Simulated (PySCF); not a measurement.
# C₆H₈F₂O: runs on many settings, part 2 of 2

PySCF 2.14.0. Atoms count from 0. Earlier steps stand in the parts before.

## Step 5: J couplings: KT2/IGLO-II in acetonitrile

What the job is given:

```
{"job": {"kind": "j", "xc": "KT2", "basis": "IGLO-II", "solvent": "acetonitrile"}, "charge": 0, "multiplicity": 1}
C      1.074789     2.677038     0.489683
C      0.980511     1.457208    -0.001641
C      0.201544     0.345622     0.636332
F     -0.195616     0.716287     1.916498
C     -1.058079    -0.081333    -0.137145
C     -1.172835    -1.553677     0.253173
C      0.301064    -1.933221     0.372609
F      0.772843    -2.302319    -0.877305
O      0.988782    -0.807011     0.782616
H      0.591269     2.951037     1.411881
H      1.642847     3.440462    -0.011742
H      1.470974     1.157778    -0.916133
H     -0.885616     0.028953    -1.207268
H     -1.912736     0.519523     0.161595
H     -1.679170    -2.164824    -0.489313
H     -1.657894    -1.663310     1.222145
H      0.530325    -2.776184     1.033568
```

Level: KT2/IGLO-II indirect spin-spin coupling, non-relativistic, IEF-PCM acetonitrile.

What it wrote:

```text
coarse grid: 14736 points
cycle   1  E = -516.1281895676  dE =  1.186e+00  |g| = 1.158e+00  |ddm| = 3.248e+00
cycle   2  E = -515.6965700487  dE =  4.316e-01  |g| = 2.004e+00  |ddm| = 2.263e+00
cycle   3  E = -516.3353825873  dE = -6.388e-01  |g| = 1.977e-01  |ddm| = 1.642e+00
cycle   4  E = -516.3426115602  dE = -7.229e-03  |g| = 8.473e-02  |ddm| = 1.989e-01
cycle   5  E = -516.3440214556  dE = -1.410e-03  |g| = 3.399e-02  |ddm| = 7.217e-02
cycle   6  E = -516.3442730394  dE = -2.516e-04  |g| = 8.292e-03  |ddm| = 2.609e-02
cycle   7  E = -516.3442882254  dE = -1.519e-05  |g| = 1.992e-03  |ddm| = 6.996e-03
cycle   8  E = -516.3442890275  dE = -8.021e-07  |g| = 7.192e-04  |ddm| = 2.182e-03
final grid: 144640 points
cycle   9  E = -516.3422718246  dE = -8.237e-04  |g| = 4.591e-02  |ddm| = 6.122e-02
cycle  10  E = -516.3414635275  dE =  8.083e-04  |g| = 8.453e-02  |ddm| = 8.146e-02
cycle  11  E = -516.3425612564  dE = -1.098e-03  |g| = 6.943e-03  |ddm| = 5.960e-02
cycle  12  E = -516.3425676382  dE = -6.382e-06  |g| = 3.743e-03  |ddm| = 6.575e-03
cycle  13  E = -516.3425704536  dE = -2.815e-06  |g| = 8.148e-04  |ddm| = 2.771e-03
cycle  14  E = -516.3425706119  dE = -1.583e-07  |g| = 2.004e-04  |ddm| = 7.034e-04
cycle  15  E = -516.3425706195  dE = -7.575e-09  |g| = 1.075e-04  |ddm| = 1.951e-04
cycle  16  E = -516.3425706219  dE = -2.395e-09  |g| = 1.469e-05  |ddm| = 7.268e-05
cycle  17  E = -516.3425706219  dE = -4.025e-11  |g| = 3.773e-06  |ddm| = 1.235e-05
converged SCF energy = -516.3425706219

Indirect spin-spin couplings (Hz)
  i      j    bonds     total        FC       PSO       DSO        SD
  0 C    3 F    3      2.819     3.829    -0.977     0.090    -0.123
  0 C    9 H    1    152.557   151.852    -0.024     0.729         -
  0 C   10 H    1    156.751   156.057     0.065     0.630         -
  0 C   11 H    2      0.803     2.362    -1.067    -0.493         -
  0 C   12 H    4      0.492     0.470     0.149    -0.127         -
  0 C   13 H    4      0.278     0.307     0.027    -0.057         -
  0 C   16 H    5      0.483     0.518     0.273    -0.309         -
  1 C    3 F    2     19.638    21.697    -2.892     0.086     0.747
  1 C    7 F    4     -0.281    -0.265     0.030    -0.030    -0.015
  1 C    9 H    2     -2.980    -1.212    -1.379    -0.389         -
  1 C   10 H    2      1.519     3.164    -1.200    -0.445         -
  1 C   11 H    1    157.220   156.393    -0.222     1.049         -
  1 C   12 H    3      2.104     2.041    -0.259     0.322         -
  1 C   13 H    3     -0.260    -0.254     0.026    -0.032         -
  1 C   14 H    4     -0.426    -0.404     0.252    -0.274         -
  1 C   15 H    4     -0.167    -0.126     0.268    -0.309         -
  1 C   16 H    4      0.243     0.272     0.335    -0.365         -
  2 C    3 F    1   -336.002  -349.014    -2.892     1.288    14.616
  2 C    7 F    3     -1.434    -1.181    -0.014    -0.054    -0.185
  2 C    9 H    3      7.677     7.691    -0.174     0.160         -
  2 C   10 H    3     13.611    13.650     0.277    -0.315         -
  2 C   11 H    2      8.619     8.703    -0.301     0.217         -
  2 C   12 H    2      1.864     1.976    -0.424     0.312         -
  2 C   13 H    2     -4.207    -4.165    -0.285     0.243         -
  2 C   14 H    3      8.783     8.823     0.261    -0.301         -
  2 C   15 H    3      0.197     0.315    -0.229     0.110         -
  2 C   16 H    3      8.359     8.466     0.282    -0.390         -
  3 F    4 C    2     20.605    22.199    -2.546     0.140     0.812
  3 F    5 C    3     -1.851    -1.472    -0.328     0.040    -0.092
  3 F    6 C    3      0.379     0.612     0.083    -0.098    -0.217
  3 F    7 F    4     20.668    21.571    -0.718    -1.323     1.139
  3 F    8 O    2    -22.663    -7.823    -7.932    -0.083    -6.825
  3 F    9 H    4      1.114     1.308    -1.770     1.551     0.024
  3 F   10 H    4      0.768     1.182     1.184    -1.276    -0.322
  3 F   11 H    3     14.300    15.714     0.511    -1.872    -0.054
  3 F   12 H    3     31.253    32.493     0.617    -1.673    -0.183
  3 F   13 H    3     10.647    10.937    -0.301     0.780    -0.770
  3 F   14 H    4     -1.777    -1.503     1.326    -1.394    -0.205
  3 F   15 H    4     -0.989    -0.534    -1.223     0.850    -0.081
  4 C    7 F    3     -0.694    -0.171    -0.442     0.028    -0.109
  4 C    9 H    4     -1.168    -1.163     0.091    -0.096         -
  4 C   10 H    4     -1.106    -1.102     0.224    -0.229         -
  4 C   11 H    3      0.394     0.386    -0.064     0.072         -
  4 C   12 H    1    128.938   127.554     0.249     1.135         -
  4 C   13 H    1    138.871   137.605     0.165     1.101         -
  4 C   14 H    2     -1.641    -1.644     0.040    -0.037         -
  4 C   15 H    2     -3.723    -3.663    -0.073     0.013         -
  4 C   16 H    3      3.620     3.666     0.390    -0.436         -
  5 C    7 F    2     13.883    15.113    -2.512     0.069     1.213
  5 C   12 H    2     -3.358    -3.301    -0.072     0.015         -
  5 C   13 H    2     -1.820    -1.819     0.036    -0.037         -
  5 C   14 H    1    137.397   136.082     0.267     1.048         -
  5 C   15 H    1    128.909   127.493     0.345     1.072         -
  5 C   16 H    2      6.384     6.543    -0.099    -0.061         -
  6 C    7 F    1   -325.571  -342.449     0.762     1.089    15.027
  6 C    9 H    5      0.225     0.251     0.236    -0.263         -
  6 C   10 H    5      0.466     0.491     0.242    -0.267         -
  6 C   11 H    4     -0.312    -0.272     0.029    -0.070         -
  6 C   12 H    3      0.307     0.435    -0.195     0.067         -
  6 C   13 H    3      9.354     9.404     0.295    -0.344         -
  6 C   14 H    2     -4.095    -4.042    -0.178     0.124         -
  6 C   15 H    2      1.745     1.873    -0.333     0.205         -
  6 C   16 H    1    183.189   182.843    -1.141     1.487         -
  7 F    8 O    2    -21.148    -3.775    -9.841    -0.042    -7.489
  7 F   10 H    6      0.313     0.347     0.595    -0.627    -0.001
  7 F   11 H    5     -0.258    -0.236    -0.547     0.597    -0.072
  7 F   12 H    4     -1.088    -0.514    -1.238     0.788    -0.125
  7 F   13 H    4     -1.798    -1.441     1.309    -1.446    -0.220
  7 F   14 H    3     10.091    10.080     0.140     0.520    -0.649
  7 F   15 H    3     35.857    37.593     0.226    -1.778    -0.184
  7 F   16 H    2     71.722    74.931     1.428    -0.595    -4.042
  8 O    9 H    4      0.983     0.996    -0.108     0.095         -
  8 O   10 H    4      0.316     0.326    -0.137     0.127         -
  8 O   11 H    3      0.025     0.029     0.118    -0.121         -
  8 O   12 H    3      0.137     0.131    -0.050     0.056         -
  8 O   13 H    3     -1.076    -1.194    -0.121     0.240         -
  8 O   14 H    3     -1.279    -1.427    -0.102     0.251         -
  8 O   15 H    3      0.090     0.058    -0.013     0.046         -
  8 O   16 H    2    -18.921   -19.167     0.261    -0.015         -
  9 H   10 H    2     -3.735    -3.750     3.362    -3.348         -
  9 H   11 H    3     19.127    19.723     2.475    -3.071         -
  9 H   12 H    5     -0.194    -0.082     0.703    -0.815         -
  9 H   14 H    6     -0.237    -0.134     0.926    -1.029         -
  9 H   16 H    6     -0.288    -0.172     0.906    -1.021         -
 10 H   11 H    3     12.227    12.680     0.092    -0.545         -
 10 H   14 H    6     -0.246    -0.151     0.877    -0.972         -
 10 H   16 H    6     -0.192    -0.081     0.982    -1.094         -
 11 H   12 H    4      0.311     0.161    -1.450     1.600         -
 11 H   13 H    4      0.271     0.372     1.001    -1.102         -
 12 H   13 H    2    -15.845   -15.910     1.840    -1.775         -
 12 H   14 H    3      8.403     8.420    -0.421     0.405         -
 12 H   15 H    3     13.950    14.112     2.261    -2.424         -
 12 H   16 H    4     -0.732    -0.526     1.811    -2.017         -
 13 H   14 H    3      0.368     0.491     0.897    -1.021         -
 13 H   15 H    3      8.583     8.601    -0.409     0.392         -
 13 H   16 H    4     -0.354    -0.209     1.694    -1.839         -
 14 H   15 H    2    -15.469   -15.508     2.039    -2.000         -
 14 H   16 H    3     -0.197    -0.071     0.862    -0.987         -
 15 H   16 H    3      3.537     3.540    -0.419     0.416         -
```

Wall time 42 s (1 thread of Arm Neoverse V2, shared host); peak memory 1 GiB.

A choice of the couplings up to four bonds, sorted by the number of bonds; isotopes 13C, 19F, 1H, 17O:

| pair | bonds | J (Hz) | Fermi contact (Hz) | dihedral (°) |
| --- | --- | --- | --- | --- |
| C2–F3 | 1 | -336.0 | -349.0 | – |
| C6–F7 | 1 | -325.6 | -342.4 | – |
| C6–H16 | 1 | 183.2 | 182.8 | – |
| C1–H11 | 1 | 157.2 | 156.4 | – |
| C0–H10 | 1 | 156.8 | 156.1 | – |
| C0–H9 | 1 | 152.6 | 151.9 | – |
| C4–H13 | 1 | 138.9 | 137.6 | – |
| C5–H14 | 1 | 137.4 | 136.1 | – |
| C4–H12 | 1 | 128.9 | 127.6 | – |
| F7–H16 | 2 | 71.7 | 74.9 | – |
| F3–O8 | 2 | -22.7 | -7.8 | – |
| F7–O8 | 2 | -21.1 | -3.8 | – |
| F3–C4 | 2 | 20.6 | 22.2 | – |
| C1–F3 | 2 | 19.6 | 21.7 | – |
| O8–H16 | 2 | -18.9 | -19.2 | – |
| H12–H13 | 2 | -15.8 | -15.9 | – |
| H14–H15 | 2 | -15.5 | -15.5 | – |
| C5–F7 | 2 | 13.9 | 15.1 | – |
| F7–H15 | 3 | 35.9 | 37.6 | 157 |
| F3–H12 | 3 | 31.3 | 32.5 | 156 |
| H9–H11 | 3 | 19.1 | 19.7 | -179 |
| F3–H11 | 3 | 14.3 | 15.7 | 169 |
| H12–H15 | 3 | 13.9 | 14.1 | -161 |
| C2–H10 | 3 | 13.6 | 13.7 | -180 |
| H10–H11 | 3 | 12.2 | 12.7 | 1 |
| F3–H13 | 3 | 10.6 | 10.9 | 35 |
| F7–H14 | 3 | 10.1 | 10.1 | 35 |
| F3–F7 | 4 | 20.7 | 21.6 | – |
| F7–H13 | 4 | -1.8 | -1.4 | – |
| F3–H14 | 4 | -1.8 | -1.5 | – |
| C4–H9 | 4 | -1.2 | -1.2 | – |
| F3–H9 | 4 | 1.1 | 1.3 | – |
| C4–H10 | 4 | -1.1 | -1.1 | – |
| F7–H12 | 4 | -1.1 | -0.5 | – |

The spin-dipole term was solved for some atoms only; pairs without it lack that part.

The response was solved for the nuclei of F, H alone, so couplings that need other nuclei can be missing.

Quadrupole couplings from the field gradients of the same density:

| atom | isotope | eQq/h (MHz) | η |
| --- | --- | --- | --- |
| O8 | 17O | -10.7 | 0.75 |

Shifts (B97-D/def2-SVPD, unscaled) and these couplings together give the proton spectrum at 600 MHz below.

1H NMR δ 6.35 (m, 1H), 6.16 (ddd, J = 19.1, 14.3, 12.2 Hz, 1H), 5.87 (ddd, J = 19.1, 3.7, 1.1 Hz, 1H), 5.51 (dd, J = 12.2, 3.7 Hz, 1H), 2.39 (m, 1H), 2.37 (m, 1H), 2.22 (m, 1H), 2.12 (m, 1H).

## Step 6: Spin-spin couplings: OPBE/MINI

Same as in step 5 but for these lines:

```diff
@@ -1,2 +1,2 @@
-{"job": {"kind": "j", "xc": "KT2", "basis": "IGLO-II", "solvent": "acetonitrile"}, "charge": 0, "multiplicity": 1}
+{"job": {"kind": "j", "xc": "OPBE", "basis": "MINI", "scf": {"max_cycle": 5}}, "charge": 4, "multiplicity": 1}
 C      1.074789     2.677038     0.489683
```

Level: OPBE/MINI indirect spin-spin coupling, non-relativistic, gas phase.

What it wrote:

```text
final grid: 144640 points
cycle   1  E = -500.8530666786  dE =  4.824e+00  |g| = 1.004e+00  |ddm| = 6.304e+00
cycle   2  E = -495.4070237992  dE =  5.446e+00  |g| = 3.060e+00  |ddm| = 5.801e+00
cycle   3  E = -497.3282225427  dE = -1.921e+00  |g| = 2.873e+00  |ddm| = 5.036e+00
cycle   4  E = -500.5396305805  dE = -3.211e+00  |g| = 1.121e+00  |ddm| = 4.007e+00
cycle   5  E = -500.8909808045  dE = -3.514e-01  |g| = 8.652e-01  |ddm| = 3.289e+00
SCF not converged, last energy = -500.8909808045
```

Run time: 3.8 s. Hardware: 1 thread of Arm Neoverse V2, shared host.

Why it failed: The cap of 5 cycles ended the SCF at a gradient of 8.7e-01. Besides, the charge was set to +4 in this input. The remedy is to raise the cap, and undo the other change. Numbers printed on the way are no properties of the molecule.

## Step 7: Comparing the runs: NMR shifts

Shifts (ppm) of some atoms, chosen among heavy atoms and hydrogens apart, with basis size and wall time:

| run | C1 | C2 | C6 | C0 | C5 | H16 | H10 | functions | time |
| --- | --- | --- | --- | --- | --- | --- | --- | --- | --- |
| B97-D/def2-SVPD | 131.4 | 121.7 | 113.4 | 109.0 | 33.3 | 6.35 | 5.51 | 253 | 1.7 min |
| PW91/pcSseg-1 in methanol | 146.3 | 132.9 | 125.4 | 123.6 | 38.1 | 6.67 | 5.79 | 193 | 26 s |

## Step 8: Summary of results

This closing draws on all 2 parts.

```
                                   quantity                                               value
   13C shifts against TMS (B97-D/def2-SVPD)          131.4, 121.7, 113.4, 109.0, 36.6, 33.3 ppm
    1H shifts against TMS (B97-D/def2-SVPD)  6.35, 6.16, 5.87, 5.51, 2.39, 2.37, 2.22, 2.12 ppm
 19F shifts against CFCl3 (B97-D/def2-SVPD)                                  -130.9, -133.0 ppm
   17O shifts against H2O (B97-D/def2-SVPD)                                           172.3 ppm
             lowest singlet (PBE0/pcSseg-0)                         7.77 eV (160 nm), f = 0.005
   brightest single state of those computed                         state 2, 7.95 eV, f = 0.323
largest coupling of the table (KT2/IGLO-II)                            1J(C,F) C2–F3, -336.0 Hz
                   range of the shift of C1                                  131.4 to 146.3 ppm
              property runs in this session     5, of which 1 failed and 0 gave unsound results
```

What this shows: Single values in the summary come from the first sound run of each kind (B97-D/def2-SVPD; PBE0/pcSseg-0; KT2/IGLO-II), which need not be the best level. The lowest singlet, at 7.77 eV, is HOMO−1→LUMO 0.87 and is weak; of the 12 states computed, the strongest absorption comes from state 2 at 7.95 eV. The basis of PBE0/pcSseg-0 has no diffuse functions, so Rydberg states are missing and the high states are unreliable. In the run at KT2/IGLO-II, the largest coupling of the table is C2–F3, -336.0 Hz, of which the Fermi-contact term gives -349.0 Hz. Couplings across rotatable bonds belong to this one conformer; where others are populated, the observed values are averages. Density functionals describe couplings to fluorine poorly, F–F couplings above all, so those rows are rough. Among the atoms with a shift in every run: In ppm, C1 moves most: its shift spreads over 14.9 ppm, from 131.4 (B97-D/def2-SVPD) to 146.3 (PW91/pcSseg-1 in methanol). Each shift counts from a reference computed in the same medium, and that reference moves with the solvent too, so shifts and shieldings show the solvent's effect differently.
